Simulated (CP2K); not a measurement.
# Si2H4OF (SMILES F[SiH2]O[SiH2]) at GFN2-xTB

What is the energy difference between two shapes of Si2H4OF at GFN2-xTB? 

The calculation is run with CP2K 2026.2.

5 further runs of the same task are left out: 3 that didn't finish, 2 set aside as unsound or not needed.

## (1) The system as given

Si2H4OF has 8 atoms, charge 0, and is taken as a doublet. As SMILES, `F[SiH2]O[SiH2]`. The shape is that of a GFN2-xTB optimisation. This is one conformer, not always the lowest.

Bond lengths: F1–Si2 1.603 Å, Si2–O3 1.603 Å, O3–Si4 1.630 Å, Si2–H5 1.448 Å, Si2–H6 1.451 Å, Si4–H7 1.456 Å, Si4–H8 1.455 Å. Angles: F1–Si2–O3 106.1°, Si2–O3–Si4 166.5°, F1–Si2–H5 107.2°, F1–Si2–H6 105.8°, O3–Si2–H5 107.9°, O3–Si2–H6 110.5°, O3–Si4–H7 106.1°, O3–Si4–H8 107.9°, H5–Si2–H6 118.7°, H7–Si4–H8 116.8°.

## (2) Energy and gradient at GFN2-xTB

File run.inp:

```
&GLOBAL
    PROJECT run
    RUN_TYPE ENERGY_FORCE
    PRINT_LEVEL MEDIUM
&END GLOBAL

&FORCE_EVAL
    METHOD Quickstep
    &DFT
        MULTIPLICITY 2
        LSD T
        # Quickstep
        &QS
            METHOD XTB
            EPS_DEFAULT 1.0E-10
            &XTB
                GFN_TYPE TBLITE
                &TBLITE
                    METHOD GFN2
                &END TBLITE
                CHECK_ATOMIC_CHARGES F
            &END XTB
        &END QS
        # no periodic images
        &POISSON
            PERIODIC NONE
            POISSON_SOLVER ANALYTIC
        &END POISSON
        # SCF settings
        &SCF
            SCF_GUESS ATOMIC
            EPS_SCF 1.0E-07
            MAX_SCF 150
            ADDED_MOS 4
            &DIAGONALIZATION
                ALGORITHM STANDARD
            &END DIAGONALIZATION
            &MIXING
                METHOD DIRECT_P_MIXING
                ALPHA 0.4
            &END MIXING
            &SMEAR ON
                METHOD FERMI_DIRAC
                ELECTRONIC_TEMPERATURE [K] 300
            &END SMEAR
        &END SCF
        &PRINT
            &MOMENTS
                PERIODIC F
                REFERENCE COM
                MAX_MOMENT 1
            &END MOMENTS
            &MO ON
                ENERGIES T
                OCCUPATION_NUMBERS T
                NDIGITS 6
                &EACH
                    QS_SCF 0
                &END EACH
                ADD_LAST NUMERIC
            &END MO
            &HIRSHFELD OFF
            &END HIRSHFELD
        &END PRINT
    &END DFT
    &SUBSYS
        &CELL
            ABC 14.7 16.5 14.9
            PERIODIC NONE
        &END CELL
        &COORD
            F      0.048730     1.973920     1.437040
            Si     0.390950     1.259780     0.042840
            O     -0.400890    -0.133900     0.052040
            Si    -0.860960    -1.695930    -0.020950
            H     -0.170610     2.083020    -1.008170
            H      1.823750     1.030760     0.057850
            H     -0.832250    -2.059590    -1.430500
            H      0.001270    -2.458070     0.869850
        &END COORD
        &TOPOLOGY
            &CENTER_COORDINATES
            &END CENTER_COORDINATES
        &END TOPOLOGY
    &END SUBSYS
    # extra output
    &PRINT
        &FORCES ON
        &END FORCES
    &END PRINT
&END FORCE_EVAL
```

Command:

```console
$ OMP_NUM_THREADS=1 cp2k.psmp -i run.inp > run.out 2>&1
```

Log:

```text
CP2K| version string:                                       CP2K version 2026.2
[...]
 GLOBAL| Method name                                                        CP2K
[...]
 GLOBAL| Run type                                                   ENERGY_FORCE
[...]
                             - Atoms:                                          8
[...]
                             - Spherical basis functions:                     30
[...]
 Number of electrons:                                                         13
[...]
  *** SCF run converged in    17 steps ***
[...]
  Fermi energy:                                                -0.28574425428665
[...]
 TB_DIPOLE| Moment [Debye]         -0.15996571      -1.85840297      -1.42081442
 TB_DIPOLE| Derivative [a.u.]       0.00000000       0.00000000       0.00000000
[...]
 ENERGY| Total FORCE_EVAL ( QS ) energy [hartree]            -14.419302176108438
 FORCES| Atomic forces [hartree/bohr]
 FORCES|   Atom     x               y               z               |f|
 FORCES|      1 -1.00339925E-04  6.17721974E-05  2.22198959E-04   2.51508016E-04
 FORCES|      2 -8.22868154E-06 -6.44259262E-04 -9.08587788E-05   6.50686580E-04
 FORCES|      3  3.14839997E-05  7.77449941E-04  1.00055406E-04   7.84493937E-04
 FORCES|      4  1.16381426E-03 -5.11915915E-04 -5.37286067E-04   1.38028905E-03
 FORCES|      5 -6.17002189E-05  1.79502642E-04 -1.52155897E-05   1.90419615E-04
 FORCES|      6 -4.47332361E-05 -3.04735870E-05 -6.28213695E-05   8.29230148E-05
 FORCES|      7 -3.37290231E-04 -1.43958488E-04  5.64818478E-04   6.73430515E-04
 FORCES|      8 -6.43005971E-04  3.11882471E-04 -1.80891038E-04   7.37189882E-04
 FORCES| Sum     1.39862080E-17 -8.67361738E-18  3.80554963E-17
 FORCES| Total atomic force                                       4.14616262E-17
[...]
```

Wall time 0.8 s (1 thread of Intel Xeon 6975P-C (Granite Rapids), shared host); peak memory 0.19 GiB.

## (3) The distorted shape at the same level

File molecule.inp:

```
&GLOBAL
    PROJECT_NAME molecule
    RUN_TYPE ENERGY_FORCE
    PRINT_LEVEL MEDIUM
&END GLOBAL

&FORCE_EVAL
    METHOD QUICKSTEP
    &DFT
        MULTIPLICITY 2
        UKS T
        &QS
            METHOD XTB
            EPS_DEFAULT 1.0E-10
            &XTB
                GFN_TYPE TBLITE
                &TBLITE
                    METHOD GFN2
                &END TBLITE
                CHECK_ATOMIC_CHARGES F
            &END XTB
        &END QS
        &POISSON
            PERIODIC NONE
            POISSON_SOLVER ANALYTIC
        &END POISSON
        &SCF
            SCF_GUESS ATOMIC
            EPS_SCF 1.0E-07
            MAX_SCF 150
            ADDED_MOS 4
            &DIAGONALIZATION
                ALGORITHM STANDARD
            &END DIAGONALIZATION
            &MIXING
                METHOD DIRECT_P_MIXING
                ALPHA 0.4
            &END MIXING
            &SMEAR ON
                METHOD FERMI_DIRAC
                ELECTRONIC_TEMPERATURE [K] 300
            &END SMEAR
        &END SCF
        &PRINT
            &MOMENTS
                PERIODIC F
                REFERENCE COM
                MAX_MOMENT 1
            &END MOMENTS
            &MO ON
                ENERGIES T
                OCCUPATION_NUMBERS T
                NDIGITS 6
                &EACH
                    QS_SCF 0
                &END EACH
                ADD_LAST NUMERIC
            &END MO
            &HIRSHFELD OFF
            &END HIRSHFELD
        &END PRINT
    &END DFT
    &SUBSYS
        &CELL
            ABC 14.7 16.5 14.9
            PERIODIC NONE
        &END CELL
        &COORD
            F      0.043804     1.988606     1.438291
            Si     0.377096     1.298268     0.035794
            O     -0.390075    -0.084996     0.066937
            Si    -0.860652    -1.723619    -0.040663
            H     -0.187060     2.079977    -1.000243
            H      1.813394     1.071401     0.062819
            H     -0.820373    -2.065658    -1.457394
            H     -0.033823    -2.433978     0.880792
        &END COORD
        &TOPOLOGY
            &CENTER_COORDINATES
            &END CENTER_COORDINATES
        &END TOPOLOGY
    &END SUBSYS
    &PRINT
        &FORCES ON
        &END FORCES
    &END PRINT
&END FORCE_EVAL
```

Command:

```console
$ OMP_NUM_THREADS=1 cp2k.psmp molecule.inp > molecule.out
```

Log:

```text
CP2K| version string:                                       CP2K version 2026.2
[...]
 GLOBAL| Method name                                                        CP2K
[...]
 GLOBAL| Run type                                                   ENERGY_FORCE
[...]
                             - Atoms:                                          8
[...]
                             - Spherical basis functions:                     30
[...]
 Number of electrons:                                                         13
[...]
  *** SCF run converged in    17 steps ***
[...]
  Fermi energy:                                                -0.29169377693758
[...]
 TB_DIPOLE| Moment [Debye]         -0.34968090      -2.50300878      -1.55804155
 TB_DIPOLE| Derivative [a.u.]       0.00000000       0.00000000       0.00000000
[...]
 ENERGY| Total FORCE_EVAL ( QS ) energy [hartree]            -14.415633156346320
 FORCES| Atomic forces [hartree/bohr]
 FORCES|   Atom     x               y               z               |f|
 FORCES|      1 -9.14724537E-04  3.76755525E-03  3.65185642E-03   5.32609134E-03
 FORCES|      2  1.22019608E-02 -3.19595365E-03  8.50273324E-03   1.52117862E-02
 FORCES|      3 -1.49437547E-02 -4.21199423E-02 -3.26036404E-03   4.48111070E-02
 FORCES|      4  3.12420042E-03  3.48861349E-02 -5.57780611E-03   3.54670968E-02
 FORCES|      5 -5.31011165E-03  9.85174397E-03 -1.07040908E-02   1.54865007E-02
 FORCES|      6  3.60122998E-05  1.01283936E-03 -8.79925819E-04   1.34216612E-03
 FORCES|      7  2.79924962E-04  7.99968121E-04  2.28655397E-03   2.43857254E-03
 FORCES|      8  5.52649243E-03 -5.00234567E-03  5.98104312E-03   9.55711554E-03
 FORCES| Sum    -9.36750677E-17 -1.25767452E-16 -2.55004351E-16
 FORCES| Total atomic force                                       2.99365478E-16
[...]
```

Wall time 0.8 s (1 thread of Intel Xeon 6975P-C (Granite Rapids), shared host); peak memory 0.19 GiB.

## (4) Summary of results

At GFN2-xTB:

```
                                                  quantity         value
                                 first shape: total energy  -14.41930 Eh
    first shape: dipole moment (from atomic charges alone)        2.34 D
           first shape: HOMO energy (highest over α and β)      -8.10 eV
            first shape: LUMO energy (lowest over α and β)      -7.45 eV
                     first shape: largest force on an atom    0.071 eV/Å
                             distorted shape: total energy  -14.41563 Eh
distorted shape: dipole moment (from atomic charges alone)        2.97 D
       distorted shape: HOMO energy (highest over α and β)      -8.27 eV
        distorted shape: LUMO energy (lowest over α and β)      -7.61 eV
                 distorted shape: largest force on an atom    2.304 eV/Å
                    energy change with the atoms displaced      0.100 eV
```

In words: With the atoms displaced the energy rises by 0.10 eV (2.3 kcal/mol). The dipole (first shape) comes from point charges on the atoms alone, without atomic dipoles, so it is partial. The dipole (distorted shape) comes from point charges on the atoms alone, without atomic dipoles, so it is partial.
